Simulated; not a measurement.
# YAu2 (P4/mmm): further runs

Aim: see how the results for YAu2 move with the level of theory and the settings. Levels: RPBE, revPBE, BLYP. Tasks: relaxation of cell and atoms.

All numbers are computed with an electronic-structure code; they aren't measurements. Logs are shortened: lines on timing, memory, paths and dates and some standing lists are left out, and cuts for length are marked.

### Step 1. The structure

Symmetry: P4/mmm, No. 123, tetragonal system. The conventional cell has a = 4.250 Å, b = 4.250 Å, c = 4.211 Å, α = 90.00°, β = 90.00°, γ = 90.00°. Y (site symmetry 4/mmm) has 8 Au at 2.99 Å as nearest neighbours. Au (site symmetry mmm) is surrounded by 4 Y at 2.99 Å and 4 Au at 3.01 Å.

The cell was built by a generator and needn't be a form met in nature.

### Step 2. Relaxation of cell and atoms, RPBE

The input, input.yaml:

```yaml
crystal:
  lattice:
    - [4.24998, 0.0, 0.0]
    - [0.0, 4.24998, 0.0]
    - [0.0, 0.0, 4.21099]
  atoms:
    - { symbol: "Y", position: [0.0, 0.0, 0.0] }
    - { symbol: Au, position: [0.0, 0.5, 0.5] }
    - { symbol: Au, position: [0.5, 0.0, 0.5] }
hamiltonian:
  xc: rpbe
  pseudopotentials: { kind: paw }
kpoints:
  mp_grid: { grid: [6, 6, 6] }
scf:
  occupations: { method: fermi_dirac, width: 0.05 }
output:
  forces: true
  stress: true
  eigenvalues: true
  write_density: true
  write_potential: true
  elf: true
  volumetric_format: npy
relax:
  f_tol: 0.01
  max_steps: 40
  cell: { stress_tol: 0.05 }
```

Potentials or basis: built-in PAW.

On the command line:

```console
dft run input.yaml --threads 2 --pin off --max-ram 5632MiB --backend cpu --events-out ev --progress --plain --runs-dir out
```

The program printed:

```text
Warning: RAYON_NUM_THREADS=2 ignored (pool sized by the plan → 2); use --threads N
Engine: dft, aarch64-unknown-linux-gnu
Pseudopotentials: kind: paw
Pseudopotential: Y, paw, valence charge 11, recommended cutoff 420 eV (normal), Y.paw
Pseudopotential: Au, paw, valence charge 19, recommended cutoff 420 eV (normal), Au.paw
Functional definition: RPBE
  parameter kappa = 0.804
  parameter beta = 0.06672455060314922
  exchange = rpbe_x(kappa = kappa, mu = beta*pi^2/3)
  correlation = pbe_c(beta = beta)
Crystal: 3 atoms, lattice volume = 76.060 Å³
Basis set: ecut = 420 eV, 1471 PW (Γ), exchange–correlation on 60×60×60 points (8 copies of the dense FFT grid, shifted against one another)
Bands: 30, of which v1, the nominal top of the filled ones, is band 25 counted from 1 (24 counted from 0)
Symmetry: 16 space group operations
Space group: P4/mmm (ITA 123), of the structure as read, at distance tolerance 4.2e-5 Å
k-points: 40 of 216
Non-local potential: Y, projectors of the file, l = 0: 3, l = 1: 2, l = 2: 2, l = 3: 1
Non-local potential: Au, projectors of the file, l = 0: 3, l = 1: 2, l = 2: 2, l = 3: 1
PAW form: soft (Blöchl's): semilocal exchange-correlation on the pseudo side does not see the compensation charge
PAW frozen core: Y, regenerated for the run's functional, and the local potential with it (the file was generated under x = pbe(κ = 0.804, μ = 0.2195149727645171), c = pbe(β = 0.06672455060314922))
PAW frozen core: Au, regenerated for the run's functional, and the local potential with it (the file was generated under x = pbe(κ = 0.804, μ = 0.2195149727645171), c = pbe(β = 0.06672455060314922))
PAW one-centre angular grid: Y, 590 points (default); XC on 64 Gauss nodes
PAW one-centre angular grid: Au, 590 points (default); XC on 64 Gauss nodes
Initial density: superposition of atomic densities (neutral atoms: chi_scale 0, normalization atom), corrected by the library's trained network
Initial wavefunctions: pseudopotential atomic-orbital guess
Functional: x = rpbe, c = pbe(β = 0.06672455060314922)
SCF iter   1: F=—  HF=-30183.918621 eV  |F-HF|=—  |Δ(HF+E_count)|=         —  Δρ=4.28e-3  dr2=1.92e-2  ethr=1.77e-3  ⟨swp⟩=5.9  Hψ=4235  notcnv=0
preconditioner: auto → LDOS  [metal: Δε(μ)=0.023 eV  Ē_g=10.202 eV  σ=0.050 eV  W_gap=0.11  n_scr=18 (ndim 8)  ℏωp=23.7 eV  f_vac=0.044  D(μ)=0.99/eV (n_scr^D=6)  β→1.0]
SCF iter   2: F=—  HF=-30183.927014 eV  |F-HF|=—  |Δ(HF+E_count)|=   8.39e-3  Δρ=5.68e-3  dr2=3.54e-2  ethr=3.92e-5  ⟨swp⟩=2.7  Hψ=2652  notcnv=0  defer=7
SCF iter   3: F=—  HF=-30183.919110 eV  |F-HF|=—  |Δ(HF+E_count)|=   7.90e-3  Δρ=1.42e-3  dr2=1.70e-3  ethr=3.92e-5  ⟨swp⟩=2.0  Hψ=2233  notcnv=0  defer=7
SCF iter   4: F=—  HF=-30183.918681 eV  |F-HF|=—  |Δ(HF+E_count)|=   4.28e-4  Δρ=1.49e-4  dr2=2.06e-5  ethr=3.46e-6  ⟨swp⟩=2.0  Hψ=1674  notcnv=0  defer=7
SCF iter   5: F=—  HF=-30183.918687 eV  |F-HF|=—  |Δ(HF+E_count)|=   5.28e-6  Δρ=2.91e-5  dr2=6.00e-7  ethr=4.20e-8  ⟨swp⟩=2.0  Hψ=1680  notcnv=0  defer=7
SCF iter   6: F=-30183.918688 eV  HF=-30183.918688 eV  |F-HF|=1.85e-8  |Δ(HF+E_count)|=   8.79e-7  Δρ=7.33e-6  dr2=3.79e-8  ethr=2.04e-10  ⟨swp⟩=10.2  Hψ=8257  notcnv=0
SCF 1 converged in 6 iterations: F = -30183.918688 eV  dr2 = 3.79e-8
relax step   1: F+E_penalty+E_count = -30183.91868763 eV  Δ(F+E_penalty+E_count) = +0.000e0 eV  max|allowed force component| = 4.720e-29 eV/Å  Δτ_max = 0.0000 Å  P = +2.387 GPa  Ω = 76.060 Å³  (6 SCF iters, dr2 threshold 1.00e-7 eV, accepted)
Crystal: 3 atoms, lattice volume = 81.197 Å³
Basis set: ecut = 420 eV, 1567 PW (Γ), exchange–correlation on 60×60×60 points (8 copies of the dense FFT grid, shifted against one another)
Initial density: handed on by an earlier stage of this run
Initial wavefunctions: those handed on with the density
iter 1 solved again at ethr=3.49e-4 eV; its pass at ethr=3.10e-3 eV (dr2=1.71e-1 eV) is discarded
SCF iter   1: F=—  HF=-30183.969346 eV  |F-HF|=—  |Δ(HF+E_count)|=         —  Δρ=9.76e-3  dr2=1.75e-1  ethr=3.49e-4  ⟨swp⟩=1.0  Hψ=5576  notcnv=0
preconditioner: auto → LDOS  [metal: Δε(μ)=0.035 eV  Ē_g=10.057 eV  σ=0.050 eV  W_gap=0.17  n_scr=18 (ndim 8)  ℏωp=22.9 eV  f_vac=0.057  D(μ)=1.46/eV (n_scr^D=6)  β→1.0]
SCF iter   2: F=—  HF=-30183.954533 eV  |F-HF|=—  |Δ(HF+E_count)|=   1.48e-2  Δρ=1.15e-2  dr2=1.27e-1  ethr=3.49e-4  ⟨swp⟩=2.5  Hψ=1945  notcnv=0
SCF iter   3: F=—  HF=-30183.926112 eV  |F-HF|=—  |Δ(HF+E_count)|=   2.84e-2  Δρ=1.01e-3  dr2=8.24e-4  ethr=2.59e-4  ⟨swp⟩=2.0  Hψ=2170  notcnv=0  defer=7
[... 34 lines left out ...]
SCF iter   3: F=—  HF=-30183.940126 eV  |F-HF|=—  |Δ(HF+E_count)|=   1.62e-5  Δρ=3.11e-5  dr2=9.48e-7  ethr=1.07e-7  ⟨swp⟩=2.0  Hψ=1692  notcnv=0
SCF iter   4: F=—  HF=-30183.940137 eV  |F-HF|=—  |Δ(HF+E_count)|=   1.15e-5  Δρ=7.19e-6  dr2=2.97e-8  ethr=1.93e-9  ⟨swp⟩=2.0  Hψ=1675  notcnv=0
SCF iter   5: F=-30183.940137 eV  HF=-30183.940137 eV  |F-HF|=3.35e-10  |Δ(HF+E_count)|=   1.58e-8  Δρ=9.30e-7  dr2=5.77e-10  ethr=1.54e-11  ⟨swp⟩=7.3  Hψ=6540  notcnv=0
SCF 5 converged in 5 iterations: F = -30183.940137 eV  dr2 = 5.77e-10
relax step   5: F+E_penalty+E_count = -30183.94013724 eV  Δ(F+E_penalty+E_count) = -3.665e-5 eV  max|allowed force component| = 8.415e-30 eV/Å  Δτ_max = 0.0000 Å  P = +0.005 GPa  Ω = 79.087 Å³  energy of the carried Pulay correction = -5.024e-4 eV  (5 SCF iters, dr2 threshold 7.55e-9 eV, accepted)
Initial wavefunctions: pseudopotential atomic-orbital guess (no wavefunctions were taken with the density)
iter 1 solved again at ethr=3.73e-8 eV; its pass at ethr=3.10e-3 eV (dr2=1.83e-5 eV) is discarded
SCF iter   1: F=—  HF=-30183.939706 eV  |F-HF|=—  |Δ(HF+E_count)|=         —  Δρ=2.21e-4  dr2=1.52e-6  ethr=3.73e-8  ⟨swp⟩=4.5  Hψ=8116  notcnv=0
preconditioner: auto → LDOS  [metal: Δε(μ)=0.045 eV  Ē_g=10.004 eV  σ=0.050 eV  W_gap=0.22  n_scr=18 (ndim 8)  ℏωp=23.2 eV  f_vac=0.053  D(μ)=1.37/eV (n_scr^D=6)  β→1.0]
SCF iter   2: F=—  HF=-30183.940609 eV  |F-HF|=—  |Δ(HF+E_count)|=   9.03e-4  Δρ=1.55e-5  dr2=1.73e-7  ethr=3.11e-9  ⟨swp⟩=2.6  Hψ=2221  notcnv=0
SCF iter   3: F=—  HF=-30183.940609 eV  |F-HF|=—  |Δ(HF+E_count)|=  2.55e-11  Δρ=9.04e-6  dr2=8.46e-8  ethr=3.53e-10  ⟨swp⟩=2.0  Hψ=2193  notcnv=0
SCF iter   4: F=—  HF=-30183.940609 eV  |F-HF|=—  |Δ(HF+E_count)|=   1.65e-8  Δρ=4.43e-6  dr2=1.71e-8  ethr=1.73e-10  ⟨swp⟩=2.0  Hψ=1697  notcnv=0
SCF iter   5: F=—  HF=-30183.940609 eV  |F-HF|=—  |Δ(HF+E_count)|=   6.53e-8  Δρ=1.75e-6  dr2=2.22e-9  ethr=3.48e-11  ⟨swp⟩=2.0  Hψ=1638  notcnv=0
SCF iter   6: F=—  HF=-30183.940609 eV  |F-HF|=—  |Δ(HF+E_count)|=   1.45e-8  Δρ=3.48e-7  dr2=7.84e-11  ethr=4.52e-12  ⟨swp⟩=2.0  Hψ=1702  notcnv=0
SCF iter   7: F=-30183.940609 eV  HF=-30183.940609 eV  |F-HF|=1.09e-11  |Δ(HF+E_count)|=  3.60e-10  Δρ=4.62e-8  dr2=1.51e-12  ethr=1.00e-12  ⟨swp⟩=6.0  Hψ=5341  notcnv=0
SCF 6 converged in 7 iterations: F = -30183.940609 eV  dr2 = 1.51e-12
relax step   6: F+E_penalty+E_count = -30183.94060882 eV  Δ(F+E_penalty+E_count) = -4.716e-4 eV  max|allowed force component| = 8.546e-30 eV/Å  Δτ_max = 0.0000 Å  P = +0.001 GPa  Ω = 79.087 Å³  stress off target by 8.90e-3 GPa  SCF on the basis re-selected at this cell (its energy is not comparable with the rows above)  (7 SCF iters)
basis re-selected at this cell: Δ(F+E_penalty+E_count) = -4.716e-4 eV, ΔP = -0.004 GPa vs the last step (what re-selecting the basis moved, of the pressure what is left beyond the Pulay correction that the steps carried, after the strain that the cell walked since its last selection, with what the two solves' SCF thresholds leave and, on support functions, any second-order correction that the steps lacked; it is no measure of the basis error at this ecutwfc). This SCF's stress stands 8.90e-3 GPa from its target on what of the cell is left free (relax.cell.stress_tol is 5.00e-2 GPa) and its largest allowed force component is 8.55e-30 eV/Å (relax.f_tol is 1.00e-2 eV/Å): within both
SCF converged after 7 iterations
Free energy (F): -30183.940609 eV
Harris-Foulkes:  -30183.940609 eV  (|F-HF|=1.09e-11)
Internal energy: -30183.929134 eV  (E = F + TS)
E sigma→0 (E₀):  -30183.934871 eV
Entropy (-TS):   -0.011475 eV (-3.825 meV/atom)
Fermi energy:    12.447817 eV
--- Per-component energies (eV) ---
  E_band       = -827.111558
  E_kinetic    = 1513.517157
  E_local      = -5870.078728  (includes V_loc(G=0)·N_el)
  E_nonlocal   = 191.479933
  E_hartree    = 2430.730454
  E_xc         = -630.714826
  E_vxc        = -749.523933  (∫ρ·V_xc dr)
  E_paw        = -22271.876728  (= ΣΔE_a)
  E_vpaw       = -773.969802  (= ΣTr[D̂ρ^β])
  E_aug_tail   = 0.002896  (compensation charges beyond the density's cutoff)
  E_ewald      = -5546.822971
  E_core_change = -0.166321  (= ΣΔE_core)
  E_smearing   = -0.011475  (= −TS)
  E_closure    = -0.000000  (closes the sum)
  Σ components = -30183.940609   (vs F -30183.940609, Δ=0.00e0)
--- Forces (eV/Å), atoms counted from 1 ---
  atom   1  Y     -0.00000000    -0.00000000     0.00000000
  atom   2  Au    -0.00000000    -0.00000000     0.00000000
  atom   3  Au     0.00000000     0.00000000     0.00000000
  max |Σ_I F_I| component: 1.22e-29 eV/Å
--- Stress (GPa, compression-positive) ---
        0.006255       0.000000       0.000000
        0.000000       0.006255       0.000000
        0.000000       0.000000      -0.008896
  P = ⅓ Tr σ = 0.0012 GPa (0.012 kbar)
--- Band table (eV; the first three rows and the last of 40) ---
  k-point 0: bands = ["-93.1884", "-93.1854", "-44.7241", "-44.7226", "-44.7226", "-44.7149", "-44.4721", "-44.4721", "-31.1390", "-11.1031", "-11.1031", "-11.0522", "5.1049", "6.8507", "6.9843", "7.2992", "7.2992", "7.4762", "7.6405", "8.8183", "8.8183", "9.3352", "10.1204", "12.8116", "14.4338", "14.8441", "14.8441", "15.3722", "15.5332", "16.3587"]
  k-point 1: bands = ["-93.1884", "-93.1854", "-44.7243", "-44.7226", "-44.7226", "-44.7151", "-44.4721", "-44.4721", "-31.1378", "-11.1049", "-11.1049", "-11.0757", "5.3578", "7.0032", "7.0255", "7.3961", "7.3961", "7.5193", "7.8567", "8.7970", "8.7970", "9.3399", "10.1208", "12.7172", "13.2710", "13.9508", "13.9508", "15.2687", "15.4299", "17.3022"]
  k-point 2: bands = ["-93.1883", "-93.1854", "-44.7247", "-44.7226", "-44.7226", "-44.7154", "-44.4721", "-44.4721", "-31.1356", "-11.1223", "-11.1085", "-11.1085", "5.9108", "7.0418", "7.3590", "7.6073", "7.6073", "7.8514", "8.3829", "8.7681", "8.7681", "9.3527", "10.1217", "11.2203", "12.4004", "12.8794", "12.8794", "15.0685", "15.2682", "16.1078"]
  k-point 39: bands = ["-93.1869", "-93.1869", "-44.7506", "-44.7201", "-44.7201", "-44.6903", "-44.5041", "-44.4458", "-31.1332", "-11.1352", "-11.1352", "-11.1066", "6.7732", "6.7732", "6.9651", "7.3742", "8.2920", "8.2920", "8.3260", "8.6518", "8.6518", "9.0694", "11.5992", "11.5992", "12.3732", "13.3731", "13.7788", "13.7788", "14.2864", "15.7251"]
--- Relaxed structure (5 steps of the walk, 5 accepted, 1 SCFs on fresh bases) ---
  F+E_penalty+E_count = -30183.94060882 eV   max|allowed force component| = 8.546e-30 eV/Å   (the final SCF, on the basis selected at the relaxed cell)
  cell:  # Å, volume = 79.0869 Å³
    - [4.332656469025905, -1.5454846574531056e-33, 0.0]
    - [-1.5454846574531056e-33, 4.332656469025905, 0.0]
    - [0.0, 0.0, 4.21304629389272]
  atoms:
    - { symbol: Y, position: [-4.720438744190259e-37, -7.080658116285386e-37, 0.0] }
    - { symbol: Au, position: [9.4408774883805e-36, 0.5, 0.5] }
    - { symbol: Au, position: [0.5, -7.080658116285471e-37, 0.5] }
```

Run time: 19 s. Hardware: 2 threads of Arm Neoverse V1, shared host; peak memory 0.4 GiB.

Results:

```
Free energy                            : -30183.9406 eV
Relaxed volume                         : 26.36 Å³/atom
Relaxed cell                           : a = 4.333 Å, b = 4.333 Å, c = 4.213 Å, α = 90.00°, β = 90.00°, γ = 90.00°
Space group after relaxing (to 0.05 Å) : P4/mmm (No. 123)
Energy gained by relaxing              : 7.3 meV/atom
Ionic steps                            : 6
Pressure after relaxing                : 0.0 GPa
Band gap on the k mesh                 : none (metal or under the smearing width)
```

Step by step:
```
step  energy change (eV)  largest force (eV/Å)  volume (Å³)
   1              0.0000                0.0000        76.06
   2             -0.0075                0.0000        81.20
   3             -0.0211                0.0000        79.17
   4             -0.0214                0.0000        79.02
   5             -0.0214                0.0000        79.09
   6             -0.0219                0.0000        79.09
```

Final structure:
```
Y Au
1.0
     4.33266    0.00000    0.00000
     0.00000    4.33266    0.00000
     0.00000    0.00000    4.21305
Y Au
1 2
Direct
  0.00000 0.00000 0.00000
  0.00000 0.50000 0.50000
  0.50000 0.00000 0.50000
```

Caveat: the plane-wave basis is chosen anew once the cell has moved, so the energies of steps on either side of that aren't comparable; the PAW data sets come from PBE, with cores solved anew for the run's functional, which leaves a small shift of forces and pressure. Spin-orbit coupling is left out, which matters for the levels of Au.

### Step 3. Relaxation of cell and atoms, revPBE

input.yaml: that of step 2 with these lines changed.

```diff
@@ -10,3 +10,3 @@
 hamiltonian:
-  xc: rpbe
+  xc: revpbe
   pseudopotentials: { kind: paw }
@@ -20,6 +20,2 @@
   eigenvalues: true
-  write_density: true
-  write_potential: true
-  elf: true
-  volumetric_format: npy
 relax:
```

Potentials or basis: built-in PAW.

On the command line:

```console
dft run input.yaml --threads 2 --pin off --max-ram 5632MiB --backend cpu --events-out ev --progress --plain --runs-dir out
```

Run time: 15 s. Hardware: 2 threads of Arm Neoverse V1, shared host; peak memory 0.4 GiB.

Results (log left out):

- Free energy: -30173.8143 eV
- Relaxed volume: 26.05 Å³/atom
- Relaxed cell: a = 4.304 Å, b = 4.304 Å, c = 4.218 Å, α = 90.00°, β = 90.00°, γ = 90.00°
- Space group after relaxing (to 0.05 Å): P4/mmm (No. 123)
- Energy gained by relaxing: 3.8 meV/atom
- Ionic steps: 5
- Pressure after relaxing: 0.0 GPa
- Band gap on the k mesh: none (metal or under the smearing width)

Step by step:
| step | energy change (eV) | largest force (eV/Å) | volume (Å³) |
| --- | --- | --- | --- |
| 1 | 0.0000 | 0.0000 | 76.06 |
| 2 | -0.0032 | 0.0000 | 79.78 |
| 3 | -0.0110 | 0.0000 | 78.23 |
| 4 | -0.0111 | 0.0000 | 78.15 |
| 5 | -0.0114 | 0.0000 | 78.15 |

Final structure:
```cif
data_structure
_symmetry_space_group_name_H-M 'P 1'
_symmetry_Int_Tables_number 1
_cell_length_a 4.3042
_cell_length_b 4.3042
_cell_length_c 4.2184
_cell_angle_alpha 90.000
_cell_angle_beta 90.000
_cell_angle_gamma 90.000
_cell_volume 78.15
loop_
_atom_site_label
_atom_site_type_symbol
_atom_site_fract_x
_atom_site_fract_y
_atom_site_fract_z
_atom_site_occupancy
Y1 Y 0.00000 0.00000 0.00000 1
Au1 Au 0.00000 0.50000 0.50000 1
Au2 Au 0.50000 0.00000 0.50000 1
```

Levels at points of the mesh, in eV from the Fermi level:
```
              k point  band 21  band 22  band 23  band 24  band 25  band 26  band 27  band 28
   (0.00, 0.00, 0.00)    -3.64    -3.09    -2.29     0.43     1.99     2.44     2.44     2.96
  (0.00, 0.00, -0.50)    -3.69    -3.07    -2.66    -2.29    -0.34     0.00     0.00     2.56
  (0.00, -0.50, 0.00)    -4.15    -3.93    -3.93    -3.35     1.00     1.50     1.84     2.94
 (0.00, -0.50, -0.50)    -4.17    -3.92    -3.90    -2.72    -1.08     0.82     1.38     2.41
 (-0.50, -0.50, 0.00)    -3.84    -3.32    -2.47    -1.49    -0.59    -0.59     0.74     0.74
(-0.50, -0.50, -0.50)    -3.81    -3.38    -0.79    -0.79    -0.08     0.87     1.35     1.35
```

Caveat: the plane-wave basis is chosen anew once the cell has moved, so the energies of steps on either side of that aren't comparable; the PAW data sets come from PBE, with cores solved anew for the run's functional, which leaves a small shift of forces and pressure.

### Step 4. Relaxation of cell and atoms, BLYP

input.yaml: that of step 3 with these lines changed.

```diff
@@ -10,3 +10,3 @@
 hamiltonian:
-  xc: revpbe
+  xc: blyp
   pseudopotentials: { kind: paw }
@@ -20,2 +20,6 @@
   eigenvalues: true
+  write_density: true
+  write_potential: true
+  elf: true
+  volumetric_format: npy
 relax:
```

On the command line:

```console
dft run input.yaml --threads 2 --pin off --max-ram 5632MiB --backend cpu --events-out ev --progress --plain --runs-dir out
```

It took 27 s on 2 threads of Arm Neoverse V1, shared host; peak memory 0.41 GiB.

Results (log left out):

```yaml
Free_energy: -30215.4203 eV
Relaxed_volume: 27.72 Å³/atom
Relaxed_cell: a = 4.574 Å, b = 4.574 Å, c = 3.975 Å, α = 90.00°, β = 90.00°, γ = 90.00°
Space_group_after_relaxing_to_0.05_Å: P4/mmm (No. 123)
Energy_gained_by_relaxing: 39.4 meV/atom
Ionic_steps: 8
Pressure_after_relaxing: 0.0 GPa
Band_gap_on_the_k_mesh: none (metal or under the smearing width)
```

Step by step:
```tsv
step	energy change (eV)	largest force (eV/Å)	volume (Å³)
1	0.0000	0.0000	76.06
2	-0.0539	0.0000	85.25
3	-0.0959	0.0000	82.57
4	-0.1111	0.0000	81.96
5	-0.1161	0.0000	82.61
6	-0.1172	0.0000	82.99
7	-0.1173	0.0000	83.16
8	-0.1183	0.0000	83.16
```

Final structure:
```xyz
3
Lattice="4.5740 0.0000 0.0000 0.0000 4.5740 0.0000 0.0000 0.0000 3.9750" Properties=species:S:1:pos:R:3 pbc="T T T"
Y     0.0000    0.0000    0.0000
Au    0.0000    2.2870    1.9875
Au    2.2870    0.0000    1.9875
```

Levels at points of the mesh, in eV from the Fermi level:
```
              k point  band 21  band 22  band 23  band 24  band 25  band 26  band 27  band 28
   (0.00, 0.00, 0.00)    -3.59    -3.36    -2.66    -0.35     2.00     2.00     2.02     2.69
  (0.00, 0.00, -0.50)    -3.41    -3.28    -2.65    -2.19    -0.32    -0.29    -0.29     1.92
  (0.00, -0.50, 0.00)    -3.87    -3.85    -3.75    -3.32     1.12     1.33     1.64     2.24
 (0.00, -0.50, -0.50)    -3.87    -3.66    -3.40    -2.47    -0.99     0.88     0.98     2.27
 (-0.50, -0.50, 0.00)    -3.81    -3.35    -2.39    -1.32    -1.32    -1.23     1.16     1.16
(-0.50, -0.50, -0.50)    -3.65    -3.46    -1.32    -1.32     0.28     1.31     1.31     1.35
```

Caveat: the plane-wave basis is chosen anew once the cell has moved, so the energies of steps on either side of that aren't comparable; the PAW data sets come from PBE, with cores solved anew for the run's functional, which leaves a small shift of forces and pressure. The run has no spin-orbit coupling, so splittings on Au are missing.

### Step 5. Summary

```csv
level,gap on the mesh (eV),pressure (GPa),relaxed volume (Å³/atom)
RPBE,none,0.0,26.36
revPBE,none,0.0,26.05
BLYP,none,0.0,27.72
```

Alike in all rows: task relaxation of cell and atoms; potentials or basis built-in PAW; no spin polarisation; cell relaxed; k mesh 6 × 6 × 6; cutoff (eV) 420; smearing fermi-dirac 0.05 eV.

Caveats: the plane-wave basis is chosen anew once the cell has moved, so the energies of steps on either side of that aren't comparable; the PAW data sets come from PBE, with cores solved anew for the run's functional, which leaves a small shift of forces and pressure.

Absolute energies hang on the potentials; compare differences alone.
